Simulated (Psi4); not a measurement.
**GeN2H4F2 (SMILES [NH2][Ge]([NH2])([F])[F]) in Psi4**

Wanted: energy and forces of GeN2H4F2.

The results are computed with Psi4 1.11.

**1. The molecule**

GeN2H4F2 has 9 atoms, charge 0, and is taken as a singlet. SMILES: `[NH2][Ge]([NH2])([F])[F]`. Geometry: relaxed at PBE0-D4/def2-TZVP. This is one conformer, not always the lowest.

Bond lengths: N1–Ge2 1.794 Å, Ge2–N3 1.794 Å, Ge2–F4 1.728 Å, Ge2–F5 1.728 Å, N1–H6 1.009 Å, N1–H7 1.009 Å, N3–H8 1.009 Å, N3–H9 1.009 Å. Some angles: N1–Ge2–N3 111.5°, N1–Ge2–F4 116.3°, N1–Ge2–F5 105.0°, N3–Ge2–F4 105.0°, N3–Ge2–F5 116.3°, F4–Ge2–F5 102.8°, Ge2–N1–H6 115.9°, Ge2–N1–H7 115.5°, Ge2–N3–H8 115.5°, Ge2–N3–H9 115.8°.

**2. The input as written**

Contents of input.inp:

```
memory 1600 mb

molecule mol {
  0 1
  N     -0.357200     1.470600    -0.432900
  Ge     0.131100    -0.254300    -0.371100
  N      0.088800    -0.889600     1.305800
  F     -0.830100    -1.356500    -1.291000
  F      1.658800    -0.315400    -1.175700
  H     -1.289100     1.676100    -0.105200
  H     -0.173100     1.942600    -1.305600
  H      0.163500    -1.892200     1.392000
  H      0.695700    -0.427900     1.966600
  symmetry c1
}

set globals {
  basis    def2-SVP
  scf_type df
  soscf    true
}

e_tot = gradient('r2scan')
```

On the command line:

```
psi4 -n 1 input.inp input.out
```

input.out:

```text
Psi4 1.11 release

gradient() will perform analytic gradient computation.

   => Loading Basis Set <=

    Name: DEF2-SVP
    Role: ORBITAL
    Keyword: BASIS

         ---------------------------------------------------------
                                   SCF
                              RKS Reference
                        1 Threads,   1525 MiB Core
         ---------------------------------------------------------

  ==> Geometry <==

    Molecular point group: c1
    Full point group: C1

    Geometry (in Angstrom), charge = 0, multiplicity = 1:

       Center              X                  Y                   Z               Mass
    ------------   -----------------  -----------------  -----------------  -----------------
         N           -0.503557099712     1.756223387278    -0.015345870061    14.003074004430
         GE          -0.015257099712     0.031323387278     0.046454129939    73.921177761000
         N           -0.057557099712    -0.603976612722     1.723354129939    14.003074004430
[... 5 lines of this table left out ...]
         H            0.549342900288    -0.142276612722     2.384154129939     1.007825032230

  Running in c1 symmetry.

[... 76 lines left out ...]
    Weights Tolerance      =       1.00E-15
[... 36 lines left out ...]
  Minimum eigenvalue in the overlap matrix is 1.7201158847E-02.
  Reciprocal condition number of the overlap matrix is 3.6482548671E-03.
    Using symmetric orthogonalization.

  ==> Pre-Iterations <==

  SCF Guess: Superposition of Atomic Densities via on-the-fly atomic UHF (no occupation information).

   -------------------------
    Irrep   Nso     Nmo
   -------------------------
     A        108     108
   -------------------------
    Total     108     108
   -------------------------

  ==> Iterations <==

                           Total Energy        Delta E     RMS |[F,P]|

   @DF-RKS iter SAD: -2384.60290512296979   -2.38460e+03   0.00000e+00
   @DF-RKS iter   1: -2386.66682887081470   -2.06392e+00   2.29963e-02 ADIIS/DIIS
   @DF-RKS iter   2: -2384.73807715749399    1.92875e+00   4.06575e-02 ADIIS/DIIS
   @DF-RKS iter   3: -2388.03545443519852   -3.29738e+00   2.89229e-03 ADIIS/DIIS

RuntimeError:
Fatal Error: Vx: RKS does not support rotated V builds for MGGA's

Printing out the relevant lines from the Psithon --> Python processed input file:
    ""","mol")
    core.IO.set_default_namespace("mol")
    core.set_global_option("BASIS", "def2-SVP")
    core.set_global_option("SCF_TYPE", "df")
    core.set_global_option("SOSCF", "true")
--> e_tot = gradient('r2scan')

!----------------------------------------------------------------------------------!
!                                                                                  !
! Fatal Error: Vx: RKS does not support rotated V builds for MGGA's                !
!                                                                                  !
!----------------------------------------------------------------------------------!

    Psi4 run time: 0:00:06.46
```

Wall time 7.8 s (1 thread of Intel Xeon 6975P-C (Granite Rapids), shared host); peak memory 1.4 GiB.

**3. What went wrong**

The run ended with an error.

The log says `Fatal Error: Vx: RKS does not support rotated V builds for MGGA's`. To mend it: soscf at its default in place of yes. The program turns down these settings as typed.
